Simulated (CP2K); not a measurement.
# C6H12S (cyclopentylmethylsulfide): PM3

What is the energy difference between two shapes of C6H12S (cyclopentylmethylsulfide) at PM3? 

Program for the calculation: CP2K 2026.2.

2 further runs of the same task are left out: 2 set aside as unsound or not needed.

## Step 1: Starting point

C6H12S: 19 atoms, total charge 0, spin state singlet. SMILES: `CSC1CCCC1`. The coordinates come from a GFN2-xTB relaxation. This is one conformer, not always the lowest.

Some bond lengths: C1–S2 1.815 Å, S2–C3 1.827 Å, C3–C4 1.524 Å, C4–C5 1.525 Å, C5–C6 1.535 Å, C3–C7 1.532 Å, C6–C7 1.540 Å, C1–H8 1.085 Å, C1–H9 1.086 Å, C1–H10 1.086 Å, C3–H11 1.093 Å, C4–H12 1.088 Å, C4–H13 1.091 Å, C5–H14 1.091 Å, C5–H15 1.088 Å, C6–H16 1.089 Å. Some angles: C1–S2–C3 99.4°, S2–C3–C4 111.1°, S2–C3–C7 113.4°, C4–C3–C7 104.3°, C3–C4–C5 102.6°, C4–C5–C6 104.3°, C5–C6–C7 106.0°, C3–C7–C6 105.8°, S2–C1–H8 106.7°, S2–C1–H9 109.4°.

## Step 2: Energy and forces at PM3

gas.inp reads:

```
&GLOBAL
  PROJECT_NAME gas
  RUN_TYPE ENERGY_FORCE
  PRINT_LEVEL MEDIUM
&END

&FORCE_EVAL
  METHOD QS
  &DFT
    &QS
      METHOD PM3
      EPS_DEFAULT 1.0E-10
      &SE
        &COULOMB
          CUTOFF [angstrom] 50
          RC_RANGE [angstrom] 0
        &END
        &EXCHANGE
          CUTOFF [angstrom] 50
          RC_RANGE [angstrom] 0
        &END
      &END
    &END
    &POISSON
      PERIODIC NONE
      POISSON_SOLVER ANALYTIC
    &END
    &SCF
      SCF_GUESS ATOMIC
      EPS_SCF 1.0E-07
      MAX_SCF 80
      ADDED_MOS 4
      &DIAGONALIZATION
        ALGORITHM STANDARD
      &END
      &MIXING
        METHOD DIRECT_P_MIXING
        ALPHA 0.4
      &END
    &END
    &PRINT
      &MOMENTS
        PERIODIC F
        REFERENCE COM
        MAX_MOMENT 1
      &END
      &MO ON
        ENERGIES T
        OCCUPATION_NUMBERS T
        NDIGITS 6
        &EACH
          QS_SCF 0
        &END
        ADD_LAST NUMERIC
      &END
      &HIRSHFELD OFF
      &END
    &END
  &END
  &SUBSYS
    &CELL
      ABC 16.5 17.4 16.5
      PERIODIC NONE
    &END
    &COORD
      UNIT bohr
      C      2.5204222    -4.2478398    -2.8864244
      S      2.0490489    -0.8983191    -3.4558744
      C      1.0023296     0.0649121    -0.3095749
      C      0.7486906     2.9281495    -0.1339249
      C     -0.8844296     3.2726088     2.2162330
      C     -2.8325861     1.1290925     2.0539433
      C     -1.6268085    -0.9273642     0.3835388
      H      3.3075498    -5.0333422    -4.6079271
      H      3.8386952    -4.4980395    -1.3325215
      H      0.7221966    -5.1418881    -2.4648832
      H      2.4302067    -0.6125925     1.0214915
      H      2.5708968     3.8727480    -0.0028346
      H     -0.2335701     3.6273671    -1.8062191
      H      0.2798117     3.0512085     3.9037962
      H     -1.7720529     5.1267703     2.2872300
      H     -4.5736852     1.8110379     1.1942502
      H     -3.2993862     0.4054218     3.9228447
      H     -2.7282165    -1.1908865    -1.3380017
      H     -1.5191319    -2.7390446     1.3548580
    &END
    &TOPOLOGY
      &CENTER_COORDINATES
      &END
    &END
  &END
  &PRINT
    &FORCES ON
    &END
  &END
&END
```

Launch:

```bash
$ OMP_NUM_THREADS=1 cp2k.psmp gas.inp > gas.out
```

Standard output:

```text
CP2K| version string:                                       CP2K version 2026.2
[...]
 GLOBAL| Method name                                                        CP2K
[...]
 GLOBAL| Run type                                                   ENERGY_FORCE
[...]
                             - Atoms:                                         19
[...]
                             - Spherical basis functions:                     40
[...]
 Number of electrons:                                                         42
[...]
     1 P_Mix/Diag. 0.40E+00    0.0     0.80612595       -27.8942403378 -2.79E+01
[...]
    20 DIIS/Diag.  0.31E-07    0.0     0.00000006       -39.7942453766 -8.53E-14
  *** SCF run converged in    20 steps ***
  Core-core repulsion energy [eV]:                           4114.34622632850187
  Core Hamiltonian energy [eV]:                             -1604.49778905858739
  Two-electron integral energy [eV]:                        -7185.40984698922603
  Electronic energy [eV]:                                   -5197.20271255320040
  Total energy [eV]:                                        -1082.85648622469898
  Atomic reference energy [eV]:                              1082.16769347226227
  Heat of formation [kcal/mol]:                               -15.88393947231064
[...]
 SE_DIPOLE| Moment [Debye]          0.40043476       0.96326071      -1.68732196
 SE_DIPOLE| Derivative [a.u.]       0.00000000       0.00000000       0.00000000
 ENERGY| Total FORCE_EVAL ( QS ) energy [hartree]            -39.794245376601822
 FORCES| Atomic forces [hartree/bohr]
 FORCES|   Atom     x               y               z               |f|
 FORCES|      1 -1.25823905E-03  1.65194794E-02 -3.49250764E-03   1.69314493E-02
 FORCES|      2  6.19244220E-04 -8.46553804E-04 -3.12131873E-03   3.29283273E-03
 FORCES|      3 -5.96081777E-03  1.19021965E-03 -1.15234892E-02   1.30283835E-02
 FORCES|      4 -2.58423943E-03 -7.78914714E-03  8.61993309E-03   1.19017794E-02
 FORCES|      5 -4.61453213E-03 -9.37272070E-03 -9.33607923E-03   1.40108592E-02
 FORCES|      6  1.49396642E-02 -7.72120692E-04 -5.57307946E-03   1.59639892E-02
 FORCES|      7  3.18652358E-03  1.42956637E-02  8.24152450E-03   1.68060304E-02
 FORCES|      8  2.67824501E-03 -5.66239407E-03 -4.35491323E-03   7.62895617E-03
 FORCES|      9  2.65682468E-03 -6.36867058E-03  3.84677238E-03   7.90040126E-03
 FORCES|     10 -2.59757060E-03 -6.77024146E-03  2.36372273E-03   7.62697369E-03
 FORCES|     11  7.12571402E-03 -3.72728492E-03  1.03666222E-02   1.31200347E-02
 FORCES|     12  8.02417810E-03  5.53282390E-03  3.55489322E-04   9.75325316E-03
 FORCES|     13 -2.63756093E-03  6.66914943E-03 -8.64923344E-03   1.12358142E-02
[...]
```

Wall time 0.88 s (1 thread of Intel Xeon 6975P-C (Granite Rapids), shared host); peak memory 0.19 GiB.

## Step 3: The distorted shape

gas.inp reads:

```
&GLOBAL
    PROJECT gas
    RUN_TYPE ENERGY_FORCE
    PRINT_LEVEL MEDIUM
&END GLOBAL

&FORCE_EVAL
    METHOD QS
    &DFT
        &QS
            METHOD PM3
            EPS_DEFAULT 1.0E-10
            &SE
                &COULOMB
                    CUTOFF [angstrom] 50
                    RC_RANGE [angstrom] 0
                &END COULOMB
                &EXCHANGE
                    CUTOFF [angstrom] 50
                    RC_RANGE [angstrom] 0
                &END EXCHANGE
            &END SE
        &END QS
        &POISSON
            PERIODIC NONE
            POISSON_SOLVER ANALYTIC
        &END POISSON
        &SCF
            SCF_GUESS ATOMIC
            EPS_SCF 1.0E-07
            MAX_SCF 80
            ADDED_MOS 4
            &DIAGONALIZATION
                ALGORITHM STANDARD
            &END DIAGONALIZATION
            &MIXING
                METHOD DIRECT_P_MIXING
                ALPHA 0.4
            &END MIXING
        &END SCF
        &PRINT
            &MOMENTS
                PERIODIC F
                REFERENCE COM
                MAX_MOMENT 1
            &END MOMENTS
            &MO ON
                ENERGIES T
                OCCUPATION_NUMBERS T
                NDIGITS 6
                &EACH
                    QS_SCF 0
                &END EACH
                ADD_LAST NUMERIC
            &END MO
            &HIRSHFELD OFF
            &END HIRSHFELD
        &END PRINT
    &END DFT
    &SUBSYS
        &CELL
            ABC 16.5 17.4 16.5
            PERIODIC NONE
        &END CELL
        &COORD
            UNIT bohr
            C      2.5204222    -4.2478398    -2.8864244
            S      2.0490489    -0.8983191    -3.4558744
            C      1.0023296     0.0649121    -0.3095749
            C      0.7486906     2.9281495    -0.1339249
            C     -0.8844296     3.2726088     2.2162330
            C     -3.0737114     1.5403309     2.3879808
            C     -1.6268085    -0.9273642     0.3835388
            H      3.3075498    -5.0333422    -4.6079271
            H      3.8386952    -4.4980395    -1.3325215
            H      0.7221966    -5.1418881    -2.4648832
            H      2.4302067    -0.6125925     1.0214915
            H      2.5708968     3.8727480    -0.0028346
            H     -0.2335701     3.6273671    -1.8062191
            H      0.2798117     3.0512085     3.9037962
            H     -1.7720529     5.1267703     2.2872300
            H     -4.5736852     1.8110379     1.1942502
            H     -3.2993862     0.4054218     3.9228447
            H     -2.7282165    -1.1908865    -1.3380017
            H     -1.5191319    -2.7390446     1.3548580
        &END COORD
        &TOPOLOGY
            &CENTER_COORDINATES
            &END CENTER_COORDINATES
        &END TOPOLOGY
    &END SUBSYS
    &PRINT
        &FORCES ON
        &END FORCES
    &END PRINT
&END FORCE_EVAL
```

Launch:

```bash
$ OMP_NUM_THREADS=1 cp2k.psmp gas.inp > gas.out
```

Standard output:

```text
CP2K| version string:                                       CP2K version 2026.2
[...]
 GLOBAL| Method name                                                        CP2K
[...]
 GLOBAL| Run type                                                   ENERGY_FORCE
[...]
                             - Atoms:                                         19
[...]
                             - Spherical basis functions:                     40
[...]
 Number of electrons:                                                         42
[...]
     1 P_Mix/Diag. 0.40E+00    0.0     0.80589958       -27.9151105121 -2.79E+01
[...]
    18 DIIS/Diag.  0.42E-07    0.0     0.00000003       -39.7380553441 -7.11E-14
  *** SCF run converged in    18 steps ***
  Core-core repulsion energy [eV]:                           4083.25616733847255
  Core Hamiltonian energy [eV]:                             -1603.45092557517546
  Two-electron integral energy [eV]:                        -7122.26543889073855
  Electronic energy [eV]:                                   -5164.58364502054519
  Total energy [eV]:                                        -1081.32747768207219
  Atomic reference energy [eV]:                              1082.16769347226227
  Heat of formation [kcal/mol]:                                19.37583795394125
[...]
 SE_DIPOLE| Moment [Debye]          0.40496444       0.87979112      -1.72197846
 SE_DIPOLE| Derivative [a.u.]       0.00000000       0.00000000       0.00000000
 ENERGY| Total FORCE_EVAL ( QS ) energy [hartree]            -39.738055344125272
 FORCES| Atomic forces [hartree/bohr]
 FORCES|   Atom     x               y               z               |f|
 FORCES|      1 -1.28466208E-03  1.65104671E-02 -3.48740918E-03   1.69235902E-02
 FORCES|      2  2.48327141E-04 -8.05691706E-04 -2.98888055E-03   3.10551324E-03
 FORCES|      3 -1.77447918E-02  2.80129678E-03 -4.55525906E-03   1.85330862E-02
 FORCES|      4 -1.29031530E-02 -1.75486416E-02  9.27289970E-03   2.36734629E-02
 FORCES|      5 -4.99454446E-03  3.02824369E-02  1.36413213E-02   3.35865614E-02
 FORCES|      6  9.28353849E-02 -7.37134208E-02 -9.05359398E-02   1.49160429E-01
 FORCES|      7 -3.62094218E-03  3.07642916E-02  2.03719945E-02   3.70752076E-02
 FORCES|      8  2.67991826E-03 -5.65280429E-03 -4.35508645E-03   7.62252820E-03
 FORCES|      9  2.65162414E-03 -6.36206723E-03  3.85448320E-03   7.89709128E-03
 FORCES|     10 -2.60474694E-03 -6.76777273E-03  2.37104867E-03   7.62950366E-03
 FORCES|     11  6.93791325E-03 -3.61368178E-03  1.03503522E-02   1.29739403E-02
 FORCES|     12  7.44686290E-03  6.02155564E-03  1.53452247E-03   9.69895142E-03
 FORCES|     13 -2.69577689E-03  6.48952859E-03 -8.63202006E-03   1.11307217E-02
[...]
```

It took 0.88 s on 1 thread of Intel Xeon 6975P-C (Granite Rapids), shared host; peak memory 0.18 GiB.

## Step 4: Results

Level: PM3.

| quantity | value |
| --- | --- |
| first shape: total energy | -39.79425 Eh |
| first shape: dipole moment | 1.98 D |
| first shape: HOMO energy | -8.92 eV |
| first shape: LUMO energy | 0.45 eV |
| first shape: HOMO–LUMO gap | 9.37 eV |
| first shape: heat of formation at this unrelaxed shape | -15.9 kcal/mol |
| first shape: largest force on an atom | 0.871 eV/Å |
| distorted shape: total energy | -39.73806 Eh |
| distorted shape: dipole moment | 1.98 D |
| distorted shape: HOMO energy | -8.89 eV |
| distorted shape: LUMO energy | 0.43 eV |
| distorted shape: HOMO–LUMO gap | 9.32 eV |
| distorted shape: heat of formation at this unrelaxed shape | 19.4 kcal/mol |
| distorted shape: largest force on an atom | 7.670 eV/Å |
| energy change with the atoms displaced | 1.529 eV |

In words: The first shape isn't relaxed at this level, so the change isn't measured from a minimum. The largest force (first shape) is 0.87 eV/Å: the shape isn't a stationary point for this species at this level.
